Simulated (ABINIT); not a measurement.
# Ta2C (P-3m1) in ABINIT: further runs

One crystal, Ta2C, is run at these levels: LDA, PBEsol; tasks: single point, relaxation of cell and atoms.

Program: ABINIT 10.8.3 (patched build). These are calculated values, not measurements. Logs are shortened: lines on timing, memory, paths and dates and some standing lists are left out, and cuts for length are marked. The log counts tension as positive stress, the text compression.

## 1. Starting point

The structure is trigonal, space group P-3m1 (No. 164). The conventional cell has a = 3.106 Å, b = 3.106 Å, c = 4.946 Å, α = 90.00°, β = 90.00°, γ = 120.00°. Ta (site symmetry 3m) is surrounded by 3 C at 2.18 Å. Around C (site symmetry -3m) lie 6 Ta at 2.18 Å.

## 2. Single point, LDA

File run.abi:

```
# Pseudopotentials
pp_dirpath "./"
pseudos "Ta.upf, C.upf"

# Structure
acell 5.8693003705 5.8693003705 9.3473413028
rprim
     1.0000000000     0.0000000000     0.0000000000
    -0.5000000000     0.8660254038     0.0000000000
     0.0000000000     0.0000000000     1.0000000000
ntypat 2
znucl 73 6
natom 3
typat 1 1 2
xred
     0.6666666667     0.3333333333     0.7479900000
     0.3333333333     0.6666666667     0.2520100000
     0.0000000000     0.0000000000     0.0000000000

# Plane-wave basis
ecut 31.0

# k points
kptopt 1
ngkpt 8 8 4
nshiftk 1
shiftk 0.0 0.0 0.0

# Exchange and correlation
ixc 7

# Bands and occupations
nband 19
occopt 3
tsmear 0.00183747

# SCF cycle
nstep 100
tolvrs 1.0e-10

# Output
iomode 3
prtwf 0
prtden 0
prteig 0
prtebands 0
```

Potentials or basis: PseudoDojo NC SR LDA v0.4.1 standard.

On the command line:

```
$ abinit run.abi > log 2>&1
```

run.abo:

```text
.Version 10.8.3 of ABINIT
 Symmetries : space group P-3 m 1 (#164); Bravais hP (primitive hexag.)
================================================================================
 Values of the parameters that define the memory need of the present run
     intxc =       0    ionmov =       0      iscf =       7    lmnmax =       8
     lnmax =       8     mgfft =      48  mpssoang =       4    mqgrid =    3001
     natom =       3  nloc_mem =       1    nspden =       1   nspinor =       1
    nsppol =       1      nsym =      12    n1xccc =    2501    ntypat =       2
    occopt =       3   xclevel =       1
       mpw =        2319          nfft =       43200          nkpt =          35
================================================================================
================================================================================

--------------------------------------------------------------------------------
------------- Echo of variables that govern the present computation ------------
--------------------------------------------------------------------------------
 -outvars: echo values of preprocessed input variables --------
            acell      5.8693003705E+00  5.8693003705E+00  9.3473413028E+00 Bohr
              amu      1.80947900E+02  1.20110000E+01
             ecut      3.10000000E+01 Hartree
              ixc           7
         kptrlatt        8    0    0      0    8    0      0    0    4
          kptrlen      3.73893652E+01
            natom           3
            nband          19
            ngfft          30      30      48
             nkpt          35
            nstep         100
             nsym          12
           ntypat           2
           occopt           3
           prtden           0
        prtebands           0
           prteig           0
            prtwf           0
            rprim      1.0000000000E+00  0.0000000000E+00  0.0000000000E+00
                      -5.0000000000E-01  8.6602540380E-01  0.0000000000E+00
                       0.0000000000E+00  0.0000000000E+00  1.0000000000E+00
          spgroup         164
           tolvrs      1.00000000E-10
           tsmear      1.83747000E-03 Hartree
            typat      1  1  2
           xangst      1.5529499990E+00  8.9659609995E-01  3.6998577335E+00
                      -2.9247258413E-16  1.7931921999E+00  1.2465422631E+00
                       0.0000000000E+00  0.0000000000E+00  0.0000000000E+00
            xcart      2.9346501853E+00  1.6943210745E+00  6.9917178211E+00
                      -5.5269308335E-16  3.3886421489E+00  2.3556234817E+00
                       0.0000000000E+00  0.0000000000E+00  0.0000000000E+00
             xred      6.6666666667E-01  3.3333333333E-01  7.4799000000E-01
                       3.3333333333E-01  6.6666666667E-01  2.5201000000E-01
                       0.0000000000E+00  0.0000000000E+00  0.0000000000E+00
            znucl       73.00000    6.00000

================================================================================

 chkinp: Checking input parameters for consistency.

================================================================================
== DATASET  1 ==================================================================

--- !DatasetInfo
iteration_state: {dtset: 1, }
dimensions: {natom: 3, nkpt: 35, mband: 19, nsppol: 1, nspinor: 1, nspden: 1, mpw: 2319, }
cutoff_energies: {ecut:  31.0, pawecutdg:  -1.0, }
electrons: {nelect:   3.00000000E+01, charge:   0.00000000E+00, occopt:   3.00000000E+00, tsmear:   1.83747000E-03, }
meta: {optdriver: 0, ionmov: 0, optcell: 0, iscf: 7, paral_kgb: 0, }
...

 Exchange-correlation functional for the present dataset will be:
  LDA: Perdew-Wang 92 LSD fit to Ceperley-Alder data - ixc=7
  J.P.Perdew and Y.Wang, PRB 45, 13244 (1992)

 Real(R)+Recip(G) space primitive vectors, cartesian coordinates (Bohr,Bohr^-1):
 R(1)=  5.8693004  0.0000000  0.0000000  G(1)=  0.1703781  0.0983678  0.0000000
 R(2)= -2.9346502  5.0829632  0.0000000  G(2)=  0.0000000  0.1967356  0.0000000
 R(3)=  0.0000000  0.0000000  9.3473413  G(3)=  0.0000000  0.0000000  0.1069823
 Unit cell volume ucvol=  2.7886333E+02 bohr^3
 Angles (23,13,12)=  9.00000000E+01  9.00000000E+01  1.20000000E+02 degrees

 getcut: wavevector=  0.0000  0.0000  0.0000  ngfft=  30  30  48
         ecut(hartree)=     31.000   => boxcut(ratio)=   2.04085

--- Pseudopotential description ------------------------------------------------
- pspini: atom type   1  psp file is ./Ta.upf
12 -1012 3 -1 1432                            pspcod,pspxc,lmax,lloc,mmax
     nproj     2     2     2     2

- pspini: atom type   2  psp file is ./C.upf
12 -1012 1 -1 1234                            pspcod,pspxc,lmax,lloc,mmax
     nproj     2     2     0     0

   1.42970263E+03                                ecore*ucvol(ha*bohr**3)
--------------------------------------------------------------------------------

================================================================================

--- !BeginCycle
iteration_state: {dtset: 1, }
solver: {iscf: 7, nstep: 100, nline: 4, wfoptalg: 0, }
tolerances: {tolvrs: 1.00E-10, }
...

     iter   Etot(hartree)      deltaE(h)  residm     vres2
 ETOT  1  -136.18119036144    -1.362E+02 9.008E-02 9.762E+02
 ETOT  2  -136.21855812226    -3.737E-02 2.781E-02 1.068E+03
 ETOT  3  -136.42998097641    -2.114E-01 7.170E-03 5.144E+00
 ETOT  4  -136.43085097624    -8.700E-04 3.502E-03 1.057E-01
 ETOT  5  -136.43085667456    -5.698E-06 1.344E-03 2.835E-02
 ETOT  6  -136.43086661046    -9.936E-06 2.582E-03 7.037E-04
 ETOT  7  -136.43086670226    -9.180E-08 9.733E-04 9.319E-07
 ETOT  8  -136.43086670259    -3.255E-10 9.300E-04 1.115E-06
 ETOT  9  -136.43086670286    -2.749E-10 5.047E-04 4.482E-09
 ETOT 10  -136.43086670286    -1.705E-12 3.293E-04 2.851E-11

 At SCF step   10       vres2   =  2.85E-11 < tolvrs=  1.00E-10 =>converged.

 Cartesian components of stress tensor (hartree/bohr^3)
  sigma(1 1)=  3.43499795E-04  sigma(3 2)=  0.00000000E+00
  sigma(2 2)=  3.43499794E-04  sigma(3 1)=  0.00000000E+00
  sigma(3 3)=  3.71283866E-04  sigma(2 1)=  0.00000000E+00

--- !ResultsGS
iteration_state: {dtset: 1, }
comment   : Summary of ground state results
lattice_vectors:
- [  5.8693004,   0.0000000,   0.0000000, ]
- [ -2.9346502,   5.0829632,   0.0000000, ]
- [  0.0000000,   0.0000000,   9.3473413, ]
lattice_lengths: [   5.86930,    5.86930,    9.34734, ]
lattice_angles: [ 90.000,  90.000, 120.000, ] # degrees, (23, 13, 12)
lattice_volume:   2.7886333E+02
convergence: {deltae: -1.705E-12, res2:  2.851E-11, residm:  3.293E-04, diffor: null, }
etotal    :  -1.36430867E+02
entropy   :   0.00000000E+00
fermie    :   4.91128236E-01
cartesian_stress_tensor: # hartree/bohr^3
- [  3.43499795E-04,   0.00000000E+00,   0.00000000E+00, ]
- [  0.00000000E+00,   3.43499794E-04,   0.00000000E+00, ]
- [  0.00000000E+00,   0.00000000E+00,   3.71283866E-04, ]
pressure_GPa:  -1.0379E+01
xred      :
- [  6.6667E-01,   3.3333E-01,   7.4799E-01, Ta]
- [  3.3333E-01,   6.6667E-01,   2.5201E-01, Ta]
- [  0.0000E+00,   0.0000E+00,   0.0000E+00,  C]
cartesian_forces: # hartree/bohr
- [  6.11690219E-29,  -1.05947854E-28,   2.70384700E-03, ]
- [ -7.64612774E-29,   1.32434817E-28,  -2.70384700E-03, ]
- [  1.52922555E-29,  -2.64869635E-29,  -0.00000000E+00, ]
force_length_stats: {min:   3.05845110E-29, max:   2.70384700E-03, mean:   1.80256467E-03, }
...

 Integrated electronic density in atomic spheres:
 ------------------------------------------------
 Atom  Sphere_radius  Integrated_density
    1        2.00000          9.24587666
    2        2.00000          9.24587666
    3        2.00000          4.13789960
================================================================================

 ----iterations are completed or convergence reached----

 Mean square residual over all n,k,spin=   35.768E-07; max=  32.928E-05
 reduced coordinates (array xred) for    3 atoms
       0.666666666667      0.333333333333      0.747990000000
       0.333333333333      0.666666666667      0.252010000000
       0.000000000000      0.000000000000      0.000000000000
 rms dE/dt=  1.1914E-02; max dE/dt=  2.5274E-02; dE/dt below (all hartree)
    1      -0.000000000000      0.000000000000     -0.025273780741
    2       0.000000000000     -0.000000000000      0.025273780741
    3       0.000000000000      0.000000000000      0.000000000000

 cartesian coordinates (angstrom) at end:
    1      1.55294999895303     0.89659609994967     3.69985773347061
    2     -0.00000000000000     1.79319219989934     1.24654226314781
    3      0.00000000000000     0.00000000000000     0.00000000000000

 cartesian forces (hartree/bohr) at end:
    1      0.00000000000000    -0.00000000000000     0.00270384700010
    2     -0.00000000000000     0.00000000000000    -0.00270384700010
    3      0.00000000000000    -0.00000000000000    -0.00000000000000
 frms,max,avg= 1.2746057E-03 2.7038470E-03   0.000E+00  0.000E+00  0.000E+00 h/b

 cartesian forces (eV/Angstrom) at end:
    1      0.00000000000000    -0.00000000000000     0.13903740297922
    2     -0.00000000000000     0.00000000000000    -0.13903740297922
    3      0.00000000000000    -0.00000000000000    -0.00000000000000
 frms,max,avg= 6.5542860E-02 1.3903740E-01   0.000E+00  0.000E+00  0.000E+00 e/A
 length scales=  5.869300370500  5.869300370500  9.347341302800 bohr
              =  3.105899997906  3.105899997906  4.946399996618 angstroms
 Fermi (or HOMO) energy (hartree) =   0.49113   Average Vxc (hartree)=  -0.49511
 Eigenvalues (hartree) for nkpt=  35  k points:
 kpt#   1, nband= 19, wtk=  0.00391, kpt=  0.0000  0.0000  0.0000 (reduced coord)
  -2.00279   -2.00032   -0.78857   -0.76350   -0.76350   -0.75941   -0.75941   -0.75644
   0.01802    0.23968    0.35775    0.35775    0.38221    0.48870    0.50772    0.50772
   0.53059    0.53059    0.57576
      occupation numbers for kpt#   1
   2.00000    2.00000    2.00000    2.00000    2.00000    2.00000    2.00000    2.00000
   2.00000    2.00000    2.00000    2.00000    2.00000    1.57888    0.00024    0.00024
   0.00000    0.00000    0.00000
 prteigrs : prtvol=0 or 1, do not print more k-points.

--- !EnergyTerms
iteration_state     : {dtset: 1, }
comment             : Components of total free energy in Hartree
kinetic             :  3.83126187852713E+01
hartree             :  1.58294050344381E+01
xc                  : -3.15406391728896E+01
Ewald energy        : -1.04297572829416E+02
psp_core            :  5.12689368612752E+00
local_psp           : -6.85821053897150E+01
non_local_psp       :  8.72082764500736E+00
internal            : -1.36430572241176E+02
'-kT*entropy'       : -2.94461686482216E-04
total_energy        : -1.36430866702863E+02
total_energy_eV     : -3.71247300972555E+03
band_energy         : -1.26937792552409E+01
...

 Cartesian components of stress tensor (hartree/bohr^3)
  sigma(1 1)=  3.43499795E-04  sigma(3 2)=  0.00000000E+00
  sigma(2 2)=  3.43499794E-04  sigma(3 1)=  0.00000000E+00
  sigma(3 3)=  3.71283866E-04  sigma(2 1)=  0.00000000E+00

-Cartesian components of stress tensor (GPa)         [Pressure= -1.0379E+01 GPa]
- sigma(1 1)=  1.01061129E+01  sigma(3 2)=  0.00000000E+00
- sigma(2 2)=  1.01061129E+01  sigma(3 1)=  0.00000000E+00
- sigma(3 3)=  1.09235485E+01  sigma(2 1)=  0.00000000E+00

== END DATASET(S) ==============================================================
================================================================================

 -outvars: echo values of variables after computation  --------
            acell      5.8693003705E+00  5.8693003705E+00  9.3473413028E+00 Bohr
           etotal     -1.3643086670E+02
            fcart      6.1169021932E-29 -1.0594785383E-28  2.7038470001E-03
                      -7.6461277415E-29  1.3243481729E-28 -2.7038470001E-03
                       1.5292255483E-29 -2.6486963458E-29 -0.0000000000E+00
            rprim      1.0000000000E+00  0.0000000000E+00  0.0000000000E+00
                      -5.0000000000E-01  8.6602540380E-01  0.0000000000E+00
                       0.0000000000E+00  0.0000000000E+00  1.0000000000E+00
           strten      3.4349979494E-04  3.4349979427E-04  3.7128386640E-04
                       0.0000000000E+00  0.0000000000E+00  0.0000000000E+00
           xangst      1.5529499990E+00  8.9659609995E-01  3.6998577335E+00
                      -2.9247258413E-16  1.7931921999E+00  1.2465422631E+00
                       0.0000000000E+00  0.0000000000E+00  0.0000000000E+00
             xred      6.6666666667E-01  3.3333333333E-01  7.4799000000E-01
                       3.3333333333E-01  6.6666666667E-01  2.5201000000E-01
                       0.0000000000E+00  0.0000000000E+00  0.0000000000E+00
 Calculation completed.
```

Run time: 42 s. Hardware: 1 thread of Arm Neoverse V2, shared host; peak memory 0.08 GiB.

Results:

* Free energy: -3712.4730 eV
* Largest force: 0.139 eV/Å
* Band gap on the k mesh: none (metal or under the smearing width)
* Valence electrons inside the program's atomic spheres: Ta 9.25; C 4.14

Forces in eV/Å, atoms in the order of the input:
```
Ta   0.000  0.000  0.139
Ta   0.000  0.000 -0.139
C    0.000  0.000  0.000
```

Caveat: the cutoff is too short for stress, so the log's stress isn't used.

## 3. Relaxation of cell and atoms, PBEsol

File run.abi:

```
# Pseudopotentials
pp_dirpath "./"
pseudos "Ta.upf, C.upf"

# Structure
acell 5.8693003705 5.8693003705 9.3473413028
rprim
     1.0000000000     0.0000000000     0.0000000000
    -0.5000000000     0.8660254038     0.0000000000
     0.0000000000     0.0000000000     1.0000000000
ntypat 2
znucl 73 6
natom 3
typat 1 1 2
chkprim 0
chksymtnons 0
tolsym 1.0e-6
xred
            2/3            1/3   0.7479900000
            1/3            2/3   0.2520100000
            0.0            0.0            0.0

# Plane-wave basis
ecut 41.0
ecutsm 0.5

# k points
kptopt 1
ngkpt 8 8 4
nshiftk 1
shiftk 0.0 0.0 0.0

# Exchange and correlation
ixc -116133

# Bands and occupations
nband 19
occopt 3
tsmear 0.05 eV

# SCF cycle
nstep 80
tolvrs 1.0e-12

# Output
iomode 3
prteig 0
prtebands 0
prtwf 0
prtden 0

# Relaxation
ionmov 2
optcell 2
ntime 50
tolmxf 2.0e-5
dilatmx 1.08
```

Potentials or basis: PseudoDojo NC SR PBEsol v0.4.1 standard.

On the command line:

```
$ mpirun --bind-to none -np 4 abinit run.abi > log 2>&1
```

It took 2.6 min on 4 MPI ranks of Intel Xeon Platinum 8488C (Sapphire Rapids), shared host; peak memory 0.4 GiB.

It converged, with:

- Free energy: -3707.3241 eV
- Relaxed volume: 13.61 Å³/atom
- Relaxed cell: a = 3.095 Å, b = 3.095 Å, c = 4.923 Å, α = 90.00°, β = 90.00°, γ = 120.00°
- Space group after relaxing (to 0.05 Å): P-3m1 (No. 164)
- Energy gained by relaxing: 1.6 meV/atom
- Ionic steps: 7
- Pressure after relaxing: 0.0 GPa
- Band gap on the k mesh: none (metal or under the smearing width)

Step by step:
| step | energy change (eV) | largest force (eV/Å) | pressure (GPa) | volume (Å³) |
| --- | --- | --- | --- | --- |
| 1 | 0.0000 | 0.0446 | -2.97 | 41.32 |
| 2 | -0.0041 | 0.1142 | -0.43 | 40.95 |
| 3 | -0.0045 | 0.0939 | 0.05 | 40.87 |
| 4 | -0.0048 | 0.0397 | 0.23 | 40.82 |
| 5 | -0.0048 | 0.0063 | 0.10 | 40.83 |
| 6 | -0.0048 | 0.0001 | 0.01 | 40.84 |
| 7 | -0.0048 | 0.0000 | 0.00 | 40.84 |

Final structure:
```
Ta C
1.0
     3.09500    0.00000    0.00000
    -1.54750    2.68035    0.00000
     0.00000    0.00000    4.92296
Ta C
2 1
Direct
  0.66667 0.33333 0.74687
  0.33333 0.66667 0.25313
  0.00000 0.00000 0.00000
```

[end of part 1 of 2]
